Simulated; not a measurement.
From input file to script: C2H2BF, SMILES FB1C=C1.

```yaml
crystal:
  periodic: [false, false, false]
  atoms:
    - { symbol: F, position_ang: [-1.0916, -1.9522, 0.4927] }
    - { symbol: B, position_ang: [-0.4218, -0.6981, 0.1712] }
    - { symbol: C, position_ang: [0.8082, 0.1036, 0.0798] }
    - { symbol: C, position_ang: [-0.2879, 0.726, -0.3155] }
    - { symbol: H, position_ang: [1.9153, 0.1549, 0.2255] }
    - { symbol: H, position_ang: [-0.8801, 1.6018, -0.6999] }
basis:
  gaussian:
    orbitals: "6-31G"
hamiltonian:
  xc: b3lyp
md:
  timestep: 1.0
  n_steps: 20
  ensemble: nve
  temperature: 200.0
  initial_velocities: maxwell_boltzmann
  seed: 91
```

Script `md_c2h2bf.py`:
```python
'''Molecular dynamics of one C2H2BF molecule.'''

import dft as az
import numpy as np

c2h2bf = (
    az.Crystal.molecule()
    .atom('F', (-1.0916, -1.9522, 0.4927))
    .atom('B', (-0.4218, -0.6981, 0.1712))
    .atom('C', (0.8082, 0.1036, 0.0798))
    .atom('C', (-0.2879, 0.726, -0.3155))
    .atom('H', (1.9153, 0.1549, 0.2255))
    .atom('H', (-0.8801, 1.6018, -0.6999))
)

setup = (
    c2h2bf.calculation()
    .basis(gaussian='6-31G')
    .functional('B3LYP')
    .md('nve', timestep=1.0, steps=20, temperature=200, initial_velocities='maxwell_boltzmann', seed=91)
)
frames = []
setup.session().plan().execute(on_event=lambda e: frames.append(e['data']) if e['event'] == 'md_step' else None)
print('t (fs)   E_pot (eV)      E_kin (eV)   T (K)   d(0-1) (A)')
for f in frames[::3]:
    xyz = np.array(f['positions_ang'])
    print(f'{f["time_fs"]:6.2f} {f["lagrangian_ev"]:14.5f} {f["e_kin_ev"]:10.5f} {f["temperature_k"]:8.1f} {np.linalg.norm(xyz[0] - xyz[1]):9.4f}')
kept = np.array([f['conserved_ev'] for f in frames])
print(f'conserved energy moves by at most {1000 * np.ptp(kept):.3f} meV')
```

```console
$ python md_c2h2bf.py
t (fs)   E_pot (eV)      E_kin (eV)   T (K)   d(0-1) (A)
  0.00    -5497.38286    0.10341    200.0    1.4577
  3.00    -5497.54162    0.26069    504.2    1.4434
  6.00    -5497.70433    0.41657    805.7    1.4120
  9.00    -5497.59488    0.31663    612.4    1.3755
 12.00    -5497.75730    0.46803    905.2    1.3436
 15.00    -5497.61728    0.33608    650.0    1.3246
 18.00    -5497.47543    0.19471    376.6    1.3148
conserved energy moves by at most 13.095 meV
```

Total energies depend on the basis set; only differences at equal settings carry meaning. The trajectory is only some femtoseconds long, so its temperature is not equilibrated; where the script doesn't relax first, it starts from a rough generated geometry. b3lyp holds the VWN-RPA fit, as in Gaussian; the form of ORCA and Turbomole is b3lyp5. The temperature counts the internal degrees of freedom alone. With hydrogen a step over 0.5 fs is long. Run time: 20 s on 1 thread of Arm Neoverse V2 (shared host), peak memory 0.16 GiB.

(Lines on the test bed's own set-up are left out of the output.)
